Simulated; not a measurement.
# CS2 (carbon disulfide) at r2SCAN/cc-pVTZ

What is the electronic atomisation energy of CS2 (carbon disulfide) at r2SCAN/cc-pVTZ? 

The calculation is run with an electronic-structure code.

33 further runs of the same task are left out: 33 set aside as unsound or not needed.

### 1 Starting point

The species is CS2 (3 atoms), meant as a singlet with charge 0. As SMILES, `S=C=S`. The shape is that of a PBE0-D4/def2-TZVP optimisation.

Bond lengths: S1–C2 1.548 Å, C2–S3 1.548 Å. Angles: S1–C2–S3 180.0°.

### 2 A single-point energy at r2SCAN/cc-pVTZ

Contents of job.yaml:

```yaml
crystal:
  periodic: [false, false, false]
  atoms:
    - {symbol: S, position_ang: [1.357000, -0.156000, 0.729100]}
    - {symbol: C, position_ang: [-0.000000, -0.000000, -0.000000]}
    - {symbol: S, position_ang: [-1.357000, 0.156000, -0.729100]}
basis:
  gaussian:
    orbitals: cc-pVTZ
hamiltonian:
  xc: {name: r2SCAN}
accuracy: high
output: {orbitals: {seedname: orbitals}}
```

Launch:

```
$ dft run job.yaml --threads 1 --pin off --max-ram 3480MiB --events-out events.jsonl --progress --plain --runs-dir runs
```

The program printed:

```text
Warning: RAYON_NUM_THREADS=1 ignored (pool sized by the plan → 1); use --threads N
Functional definition: r2SCAN
  name "r2SCAN"
  parameter k0 = 0.174
  parameter k1 = 0.065
  parameter a1 = 4.9479
  exchange = r2scan_x(k0 = k0, k1 = k1, a1 = a1)
  correlation = r2scan_c
1406 factors; integrals over basis functions are off by at most 3.7e-9 eV
mean field evaluation 1: about -22702.8706 eV, gradient 4.2e1 eV
mean field evaluation 2: about -22684.0082 eV, gradient 8.7e1 eV
mean field evaluation 4: about -22706.9859 eV, gradient 2.1e0 eV
mean field evaluation 8: about -22706.9899 eV, gradient 5.5e-2 eV
mean field evaluation 16: about -22706.9899 eV, gradient 3.1e-6 eV
mean field -22706.98989277 eV, -834.4664872086 hartree, gradient 5.3e-9 eV, S^2 0.000000; 0 other end points of the search recorded, 0 dependent functions left out
reference -22706.98989322 eV, -834.4664872254 hartree; 19, 19 occupied and 79, 79 virtual orbitals, 1406 factors
Total energy: -22706.98989322 eV, -834.4664872254 hartree
```

Wall time 8.7 s (1 thread of Arm Neoverse V1, shared host); peak memory 0.22 GiB.

### 3 The C atom, same level

Contents of input.yaml:

```yaml
crystal:
  periodic: [false, false, false]
  atoms:
    - {symbol: C, position_ang: [0.000000, 0.000000, 0.000000]}
basis:
  gaussian: {orbitals: cc-pVTZ}
magnetization: {spin_polarized: true, initial_magnetization: 2}
hamiltonian: {xc: {name: r2SCAN}}
accuracy: high
```

Run the same way, it converges to -37.83209 Eh (log not shown).

### 4 The S atom, same level

Contents of in.yaml:

```yaml
crystal:
  periodic: [false, false, false]
  atoms:
    - {symbol: S, position_ang: [0.000000, 0.000000, 0.000000]}
basis:
  gaussian: {orbitals: cc-pVTZ}
magnetization: {spin_polarized: true, initial_magnetization: 2}
hamiltonian: {xc: {name: r2SCAN}}
accuracy: high
```

Run the same way, it converges to -398.08954 Eh (log not shown).

### 5 Results

Level: r2SCAN/cc-pVTZ.

| quantity | value |
| --- | --- |
| molecule: total energy | -834.46649 Eh |
| molecule: HOMO energy | -7.04 eV |
| molecule: LUMO energy | -2.61 eV |
| molecule: HOMO–LUMO gap | 4.43 eV |
| C atom: total energy | -37.83209 Eh |
| C atom: ⟨S²⟩ | 2.006 |
| S atom: total energy | -398.08954 Eh |
| S atom: ⟨S²⟩ | 2.007 |
| electronic atomisation energy | 12.390 eV |

In words: Taking the molecule apart into free atoms costs 12.39 eV (286 kcal/mol), before zero-point energy and without spin-orbit coupling.
